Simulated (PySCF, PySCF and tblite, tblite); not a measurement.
**C₆H₅F₂NO: a path driven as rotation about a bond, and NMR exchange**

How fast is rotation about a bond in C₆H₅F₂NO (`FCOc1cc(F)ccn1`), and when do the exchanging lines merge?

Computed with tblite 0.8.0 (tight binding) and PySCF 2.14.0 (DFT, with response routines of our own); each step states its level. Atoms count from 0 throughout.

### Step 1. The molecule as given

15 atoms, charge 0, multiplicity 1; geometry from: force field or distance geometry start.

Bonds of the start (Å): C1–H10 1.09, C1–H11 1.10, C1–O2 1.44, C3–C4 1.39, C3–N9 1.34, C4–C5 1.38, C4–H12 1.08, C5–C7 1.38, C5–F6 1.34, C7–C8 1.38, C7–H13 1.08, C8–H14 1.10, C8–N9 1.36, F0–C1 1.36, O2–C3 1.38.

### Step 2. GFN2-xTB relaxation, start minimum

Job settings and geometry (Å):

```
{"job": {"xc": "GFN2-xTB", "basis": "xTB", "kind": "relax"}, "charge": 0, "multiplicity": 1}
F     -2.817500    -0.870500     0.725900
C     -2.305000    -1.248700    -0.475800
O     -0.934000    -1.618700    -0.254200
C     -0.117000    -0.520700    -0.092000
C      1.125400    -0.786100     0.467700
C      1.981200     0.288800     0.608600
F      3.201700     0.095700     1.136700
C      1.619500     1.569700     0.226500
C      0.360300     1.712700    -0.324100
N     -0.518300     0.694000    -0.491200
H     -2.456800    -0.478100    -1.224800
H     -2.845800    -2.150400    -0.786100
H      1.414900    -1.779300     0.772500
H      2.290800     2.402700     0.340600
H     -0.004000     2.696900    -0.652100
```

Started as:

```sh
$ OMP_NUM_THREADS=1 python ens_run.py task.json out
```

This one command runs the whole study; its stages follow in the order run.

Output:

```text
step      E/eV     max force
  0    -866.53989    2.081
  1    -866.64259    0.873
  2    -866.66620    0.424
  3    -866.67600    0.276
  4    -866.68421    0.234
  5    -866.68815    0.172
  6    -866.69123    0.129
  7    -866.69274    0.120
  8    -866.69368    0.114
  9    -866.69434    0.096
 10    -866.69505    0.071
 11    -866.69574    0.078
 12    -866.69633    0.064
 13    -866.69682    0.053
 14    -866.69735    0.064
 15    -866.69798    0.068
 16    -866.69866    0.077
 17    -866.69930    0.071
 18    -866.69986    0.065
 19    -866.70040    0.070
 20    -866.70086    0.063
 21    -866.70117    0.039
 22    -866.70140    0.038
 23    -866.70167    0.047
 24    -866.70206    0.062
 25    -866.70257    0.062
 26    -866.70302    0.046
 27    -866.70332    0.042
 28    -866.70353    0.043
 29    -866.70374    0.044
 30    -866.70401    0.041
 31    -866.70430    0.042
 32    -866.70458    0.049
 33    -866.70486    0.046
 34    -866.70519    0.046
 35    -866.70556    0.061
 36    -866.70588    0.054
 37    -866.70608    0.029
 38    -866.70619    0.024
 39    -866.70626    0.018
 40    -866.70631    0.019
 41    -866.70635    0.016
 42    -866.70638    0.013
 43    -866.70641    0.013
 44    -866.70644    0.013
 45    -866.70646    0.012
 46    -866.70647    0.011
 47    -866.70648    0.008
 48    -866.70649    0.007
 49    -866.70650    0.008
 50    -866.70651    0.009
 51    -866.70652    0.010
 52    -866.70653    0.008
 53    -866.70654    0.005
 54    -866.70654    0.004
 55    -866.70654    0.004
 56    -866.70655    0.005
 57    -866.70655    0.006
 58    -866.70656    0.007
 59    -866.70657    0.007
 60    -866.70658    0.008
 61    -866.70659    0.008
 62    -866.70660    0.008
 63    -866.70661    0.008
 64    -866.70662    0.008
 65    -866.70663    0.008
 66    -866.70664    0.006
 67    -866.70664    0.005
 68    -866.70665    0.006
 69    -866.70665    0.007
 70    -866.70666    0.005
 71    -866.70666    0.005
 72    -866.70667    0.004
 73    -866.70667    0.006
 74    -866.70667    0.007
 75    -866.70668    0.006
 76    -866.70669    0.006
 77    -866.70669    0.005
 78    -866.70669    0.004
 79    -866.70670    0.005
 80    -866.70670    0.006
 81    -866.70670    0.005
 82    -866.70671    0.005
 83    -866.70671    0.003
```

Gain 0.167 eV; displacement 0.10 Å root mean square.

### Step 3. Relaxed scan, rotation

Job settings and geometry (Å):

```
{"job": {"xc": "GFN2-xTB", "basis": "xTB", "coordinate": [["t", [4, 3, 2, 1], 0.5], ["t", [9, 3, 2, 1], 0.5]], "kind": "drive"}, "charge": 0, "multiplicity": 1}
F     -3.010186    -0.815043     0.585641
C     -2.297138    -1.264275    -0.490335
O     -0.994781    -1.547362    -0.120661
C     -0.132073    -0.504068    -0.010434
C      1.146548    -0.783725     0.478276
C      2.013972     0.283069     0.573114
F      3.256792     0.081244     1.036227
C      1.624068     1.562356     0.197139
C      0.334247     1.704350    -0.275965
N     -0.522655     0.700362    -0.379555
H     -2.352051    -0.479693    -1.256152
H     -2.754542    -2.206564    -0.811414
H      1.426893    -1.781887     0.766014
H      2.303125     2.393844     0.277014
H     -0.046633     2.665381    -0.590822
```

Output:

```text
point  coordinate     E/eV
  0     98.600     -866.68698
  1    113.300     -866.62916
  2    128.100     -866.53999
  3    143.100     -866.43573
  4    158.600     -866.38050
  5    173.900     -866.35226
  6    189.000     -866.35257
  7    204.200     -866.37633
  8    219.200     -866.40168
  9    234.300     -866.44147
 10    249.300     -866.48560
 11    264.200     -866.52125
```

The highest point is number 5, 7.7 kcal/mol above the first.

### Step 4. Nudged elastic band, leg 1

The job, as its differences from that of step 3:

```diff
@@ -1,2 +1,2 @@
-{"job": {"xc": "GFN2-xTB", "basis": "xTB", "coordinate": [["t", [4, 3, 2, 1], 0.5], ["t", [9, 3, 2, 1], 0.5]], "kind": "drive"}, "charge": 0, "multiplicity": 1}
+{"job": {"xc": "GFN2-xTB", "basis": "xTB", "kind": "neb"}, "charge": 0, "multiplicity": 1}
 F     -3.010186    -0.815043     0.585641
```

Output:

```text
image   E - E0 / eV
  0       0.0000
  1       0.1057
  2       0.2894
  3       0.3573
  4       0.3150
  5       0.2435
  6       0.1721
```

The highest point is number 3, 8.2 kcal/mol above the first.

### Step 5. Saddle search, leg 1

Job settings and geometry (Å):

```
{"job": {"xc": "GFN2-xTB", "basis": "xTB", "kind": "saddle"}, "charge": 0, "multiplicity": 1}
F     -2.813751    -0.538218    -1.117146
C     -2.073915    -1.519687    -0.517244
O     -1.441212    -1.065667     0.615404
C     -0.393681    -0.189189     0.422852
C      0.899360    -0.698799     0.319465
C      1.919340     0.223891     0.184075
F      3.185585    -0.205833     0.075061
C      1.649170     1.582996     0.161536
C      0.318951     1.958200     0.264982
N     -0.674170     1.096710     0.386915
H     -1.370868    -1.883162    -1.286427
H     -2.769544    -2.306316    -0.203848
H      1.090336    -1.758156     0.367074
H      2.444723     2.304072     0.078522
H      0.029677     2.999159     0.248778
```

Output:

```text
step      E/eV     max force
  0    -866.34946   0.0402
  1    -866.35093   0.0455
  2    -866.35099   0.0044
  3    -866.35099   0.0014
lowest wavenumbers (cm-1): -51.5 69.1 137.5 214.5 239.8 318.7
```

Point group C1; 1 imaginary mode, 52i cm⁻¹, carried by F0, O2, F6, N9. Steps downhill from it reached both ends.

### Step 6. Shieldings, start: revPBE/pcSseg-1 in benzene

Job settings and geometry (Å):

```
{"job": {"kind": "nmr", "xc": "revPBE", "basis": "pcSseg-1", "solvent": "benzene", "pop": false}, "charge": 0, "multiplicity": 1}
F     -3.010186    -0.815043     0.585641
C     -2.297138    -1.264275    -0.490335
O     -0.994781    -1.547362    -0.120661
C     -0.132073    -0.504068    -0.010434
C      1.146548    -0.783725     0.478276
C      2.013972     0.283069     0.573114
F      3.256792     0.081244     1.036227
C      1.624068     1.562356     0.197139
C      0.334247     1.704350    -0.275965
N     -0.522655     0.700362    -0.379555
H     -2.352051    -0.479693    -1.256152
H     -2.754542    -2.206564    -0.811414
H      1.426893    -1.781887     0.766014
H      2.303125     2.393844     0.277014
H     -0.046633     2.665381    -0.590822
```

Output:

```text
coarse grid: 13936 points
cycle   1  E = -560.8549174862  dE =  1.656e+00  |g| = 8.545e-01  |ddm| = 3.781e+00
cycle   2  E = -560.6197800291  dE =  2.351e-01  |g| = 1.443e+00  |ddm| = 1.629e+00
cycle   3  E = -560.9770352346  dE = -3.573e-01  |g| = 1.554e-01  |ddm| = 1.016e+00
cycle   4  E = -560.9811962893  dE = -4.161e-03  |g| = 8.096e-02  |ddm| = 1.861e-01
cycle   5  E = -560.9827508267  dE = -1.555e-03  |g| = 2.883e-02  |ddm| = 9.758e-02
cycle   6  E = -560.9829530218  dE = -2.022e-04  |g| = 6.428e-03  |ddm| = 3.058e-02
cycle   7  E = -560.9829587381  dE = -5.716e-06  |g| = 4.197e-03  |ddm| = 7.834e-03
cycle   8  E = -560.9829623430  dE = -3.605e-06  |g| = 3.980e-04  |ddm| = 3.202e-03
final grid: 139520 points
cycle   9  E = -561.0864705741  dE = -5.565e-05  |g| = 1.952e-02  |ddm| = 5.927e-02
cycle  10  E = -561.0862322598  dE =  2.383e-04  |g| = 4.084e-02  |ddm| = 3.912e-02
cycle  11  E = -561.0865380095  dE = -3.057e-04  |g| = 4.587e-03  |ddm| = 2.864e-02
cycle  12  E = -561.0865426424  dE = -4.633e-06  |g| = 1.112e-03  |ddm| = 4.195e-03
cycle  13  E = -561.0865428436  dE = -2.013e-07  |g| = 3.913e-04  |ddm| = 1.107e-03
cycle  14  E = -561.0865428762  dE = -3.258e-08  |g| = 1.386e-04  |ddm| = 4.204e-04
cycle  15  E = -561.0865428808  dE = -4.539e-09  |g| = 2.532e-05  |ddm| = 1.321e-04
cycle  16  E = -561.0865428809  dE = -9.732e-11  |g| = 1.329e-05  |ddm| = 3.098e-05
converged SCF energy = -561.0865428809

GIAO shielding tensors (ppm)
atom      isotropic    diamagn.    paramagn.     s11        s22        s33       span
  0 F      334.010     472.871    -138.861    214.329    353.543    434.158    219.830
  1 C       82.186     238.018    -155.833     51.409     75.650    119.498     68.090
  2 O      140.284     398.228    -257.944     54.560    126.925    239.368    184.808
  3 C       16.452     254.740    -238.288    -60.851     22.161     88.045    148.896
  4 C       82.409     254.897    -172.489     18.508     73.931    154.787    136.280
  5 C        5.028     253.015    -247.988    -75.645     14.281     76.447    152.093
  6 F      250.550     475.391    -224.840    159.920    244.566    347.164    187.245
  7 C       73.890     259.270    -185.380     -9.193     67.577    163.285    172.478
  8 C       32.820     250.510    -217.689    -62.992     24.177    137.275    200.267
  9 N      -19.528     337.547    -357.075   -254.960    -84.664    281.039    536.000
 10 H       24.055      28.633      -4.578     21.427     24.117     26.621      5.194
 11 H       25.695      26.300      -0.605     21.052     25.966     30.068      9.016
 12 H       25.083      31.185      -6.101     21.242     25.377     28.630      7.387
 13 H       24.919      30.023      -5.103     22.536     24.635     27.587      5.050
 14 H       23.321      30.391      -7.070     19.072     24.375     26.517      7.445
```

Wall time 19 s (1 thread of INTEL XEON PLATINUM 8581C at 2.30GHz, shared host).

Key values: HOMO -6.27 eV, LUMO -1.67 eV; dipole 1.64 D.

(Continued in part 2 of 2.)

Hardware for the timed runs behind this: one thread of Intel Xeon Platinum 8581C. The machines were shared with other jobs.
